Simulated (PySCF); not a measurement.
# C₄H₅N₃: a tour of settings, part 2 of 2

PySCF 2.14.0. Atoms count from 0.

## 6. J couplings: OPBE/MINI

Job settings and geometry (Å):

```
{"job": {"kind": "j", "xc": "OPBE", "basis": "MINI", "grid": 4}, "charge": 0, "multiplicity": 1}
N     -1.860025     0.457410    -0.021712
C     -0.570260     0.052628     0.126331
C      0.517567     0.876860    -0.158226
C      1.782577     0.362460     0.080922
N      1.998683    -0.850395     0.559684
N      0.987505    -1.623847     0.830841
C     -0.243576    -1.221047     0.634498
H     -2.590356    -0.231414     0.025900
H     -2.048103     1.290986    -0.552058
H      0.375696     1.873506    -0.550782
H      2.670785     0.944478    -0.122525
H     -1.019294    -1.932311     0.885819
```

Method: OPBE/MINI indirect spin-spin coupling, non-relativistic, gas phase.

What it wrote:

```text
coarse grid: 10632 points
cycle   1  E = -316.9591512664  dE =  1.511e+00  |g| = 3.119e-01  |ddm| = 5.975e+00
cycle   2  E = -316.9103775532  dE =  4.877e-02  |g| = 5.179e-01  |ddm| = 1.337e+00
cycle   3  E = -316.9909626091  dE = -8.059e-02  |g| = 9.581e-02  |ddm| = 8.509e-01
cycle   4  E = -316.9932755373  dE = -2.313e-03  |g| = 4.726e-02  |ddm| = 2.166e-01
cycle   5  E = -316.9940259858  dE = -7.504e-04  |g| = 1.505e-02  |ddm| = 1.056e-01
cycle   6  E = -316.9941128703  dE = -8.688e-05  |g| = 4.459e-03  |ddm| = 3.517e-02
cycle   7  E = -316.9941190562  dE = -6.186e-06  |g| = 1.372e-03  |ddm| = 9.187e-03
final grid: 276600 points
cycle   8  E = -317.0110450533  dE = -7.210e-05  |g| = 8.211e-03  |ddm| = 6.316e-02
cycle   9  E = -317.0110265654  dE =  1.849e-05  |g| = 1.102e-02  |ddm| = 3.844e-02
cycle  10  E = -317.0110668670  dE = -4.030e-05  |g| = 4.118e-03  |ddm| = 2.590e-02
cycle  11  E = -317.0110731386  dE = -6.272e-06  |g| = 3.085e-04  |ddm| = 7.575e-03
cycle  12  E = -317.0110731693  dE = -3.067e-08  |g| = 9.381e-05  |ddm| = 6.310e-04
cycle  13  E = -317.0110731720  dE = -2.758e-09  |g| = 4.249e-05  |ddm| = 2.158e-04
cycle  14  E = -317.0110731726  dE = -5.994e-10  |g| = 7.883e-06  |ddm| = 7.840e-05
converged SCF energy = -317.0110731726

Indirect spin-spin couplings (Hz)
  i      j    bonds     total        FC       PSO       DSO        SD
  0 N    1 C    1     -8.121   -11.009     2.950    -0.119     0.058
  0 N    2 C    2     -0.807    -0.731     0.370     0.006    -0.453
  0 N    3 C    3      0.358     0.361    -0.118     0.031     0.083
  0 N    4 N    4      1.424     0.874     0.134    -0.013     0.430
  0 N    5 N    3     -0.616    -0.721     0.138    -0.013    -0.019
  0 N    6 C    2     -0.459    -0.395     0.270     0.001    -0.335
  0 N    7 H    1    -41.053   -39.535    -1.028    -0.460    -0.031
  0 N    8 H    1    -39.857   -38.325    -1.042    -0.459    -0.031
  0 N    9 H    3     -0.894    -1.146     0.185     0.003     0.065
  0 N   10 H    4     -0.262    -0.362    -0.057     0.138     0.018
  0 N   11 H    3     -0.124    -0.296     0.122    -0.005     0.056
  1 C    2 C    1     29.927    34.877    -5.272     0.323         -
  1 C    3 C    2     -1.974    -2.222     0.215     0.032         -
  1 C    4 N    3     -5.268    -4.183    -0.444    -0.002    -0.638
  1 C    5 N    2     -0.377     0.134    -0.414    -0.003    -0.094
  1 C    6 C    1     25.018    29.483    -4.807     0.342         -
  1 C    7 H    2     -2.362    -0.915    -1.032    -0.416         -
  1 C    8 H    2     -2.867    -1.439    -1.010    -0.419         -
  1 C    9 H    2     -3.503    -2.497    -0.862    -0.144         -
  1 C   10 H    3      2.927     3.265     0.079    -0.417         -
  1 C   11 H    2     -0.606     0.248    -0.737    -0.117         -
  2 C    3 C    1     25.604    31.667    -6.348     0.286         -
  2 C    4 N    2     -0.030    -0.245     0.063     0.008     0.144
  2 C    5 N    3     -5.365    -3.647    -0.818     0.005    -0.905
  2 C    6 C    2     -0.804    -1.625     0.801     0.021         -
  2 C    7 H    3      3.032     3.758    -0.153    -0.573         -
  2 C    8 H    3      0.874     1.218    -0.412     0.068         -
  2 C    9 H    1     87.538    86.296     0.024     1.218         -
  2 C   10 H    2     -0.337     1.029    -1.119    -0.247         -
  2 C   11 H    3      1.441     1.723     0.195    -0.478         -
  3 C    4 N    1     18.181    12.919     5.584    -0.124    -0.198
  3 C    5 N    2      0.968     1.900    -0.814     0.016    -0.134
  3 C    6 C    3      8.784     8.083     0.693     0.008         -
  3 C    7 H    4      0.387     0.717     0.061    -0.391         -
  3 C    9 H    2     -3.400    -2.000    -1.178    -0.222         -
  3 C   10 H    1     99.631    98.586    -0.178     1.223         -
  3 C   11 H    4     -1.239    -1.030     0.258    -0.467         -
  4 N    5 N    1    -24.948   -19.985    -4.628     0.056    -0.390
  4 N    6 C    2      1.673     1.061     0.402     0.017     0.193
  4 N    7 H    5      0.345     0.133     0.029     0.134     0.049
  4 N    9 H    3      0.921     0.552     0.189     0.195    -0.014
  4 N   10 H    2     -6.078    -7.796     1.558     0.071     0.087
  4 N   11 H    3     -0.930    -1.638     0.466     0.234     0.008
  5 N    6 C    1     17.289    11.394     6.158    -0.128    -0.136
  5 N    8 H    4      0.462     0.271     0.029     0.166    -0.004
  5 N    9 H    4     -0.847    -1.027    -0.061     0.184     0.058
  5 N   10 H    3     -1.402    -1.813     0.201     0.238    -0.027
  5 N   11 H    2     -5.579    -7.591     1.846     0.068     0.098
  6 C    7 H    3      0.705     0.937    -0.349     0.117         -
  6 C    8 H    3      2.076     2.739    -0.119    -0.544         -
  6 C    9 H    3      0.818     1.113     0.162    -0.457         -
  6 C   10 H    4     -1.407    -1.114     0.170    -0.463         -
  6 C   11 H    1     99.803    98.568    -0.079     1.314         -
  7 H    8 H    2     -6.350    -2.980     1.648    -5.019         -
  7 H    9 H    4     -2.075    -0.203     0.189    -2.060         -
  7 H   10 H    5     -0.811     0.459     0.264    -1.533         -
  7 H   11 H    4      1.506     0.326    -0.386     1.566         -
  8 H    9 H    4      1.376     0.318    -0.389     1.447         -
  8 H   10 H    5     -0.784    -0.000     0.177    -0.961         -
  8 H   11 H    4     -2.019    -0.203     0.210    -2.026         -
  9 H   10 H    3      1.735     2.273    -0.235    -0.303         -
  9 H   11 H    4     -0.184     1.371     0.360    -1.914         -
 10 H   11 H    5     -0.887     0.728     0.322    -1.938         -
```

It took 5.7 s on 1 thread of Intel Xeon 6975P-C, shared host.

This basis has no tight s functions, so the Fermi-contact terms are rough.

Key values: J(C6,H11) 99.8 Hz, J(C3,H10) 99.6 Hz, J(C2,H9) 87.5 Hz (means over like pairs).

## 7. Comparing the runs: spin-spin couplings

Couplings (Hz), each a mean over the pairs like the one named, with basis size and wall time:

```csv
run,C3–H10,C6–H11,C2–H9,N0–H7,C1–C2,C1–C6,C2–C3,functions,time
PBE0/pcJ-1 in tetrahydrofuran,179.9,178.9,163.7,-92.8,59.1,57.5,56.6,239,41 s
LC-wPBE/6-31G-J in chloroform,180.8,179.5,161.4,-92.4,51.1,49.9,49.2,104,12 s
OPBE/MINI,99.6,99.8,87.5,-40.5,29.9,25.0,25.6,40,5.7 s
```

## 8. Results

What follows sums up all 2 parts.

| quantity | value |
| --- | --- |
| lowest singlet (HSE06/def2-SVPD) | 3.64 eV (341 nm), f = 0.003 |
| brightest single state of those computed | state 11, 6.89 eV, f = 0.178 |
| largest coupling of the table (PBE0/pcJ-1) | 1J(C,H) C3–H10, 179.9 Hz |
| range of J(C3,H10), mean over like pairs | 99.6 to 180.8 Hz |
| property runs in this session | 5, of which 1 failed and 1 gave unsound results |

Single values in the summary come from the first run of each kind that ended normally (HSE06/def2-SVPD; PBE0/pcJ-1), which need not be the best level. The first singlet state (HOMO→LUMO 0.99) lies at 3.64 eV and is weak; of the 12 states computed, the strongest absorption comes from state 11 at 6.89 eV (the last state computed is bright too, and its partners may lie past the list). States above −ε(HOMO) lie where TDDFT describes them poorly and they hang on the basis; the brightest is among them. Of the pairs tabulated at PBE0/pcJ-1, C3–H10 couples most strongly (179.9 Hz; Fermi contact 179.4 Hz). The coupling C3–H10, as a mean over pairs of its kind, runs from 99.6 Hz (OPBE/MINI) to 180.8 Hz (LC-wPBE/6-31G-J in chloroform). Couplings from bases without tight functions are rough.
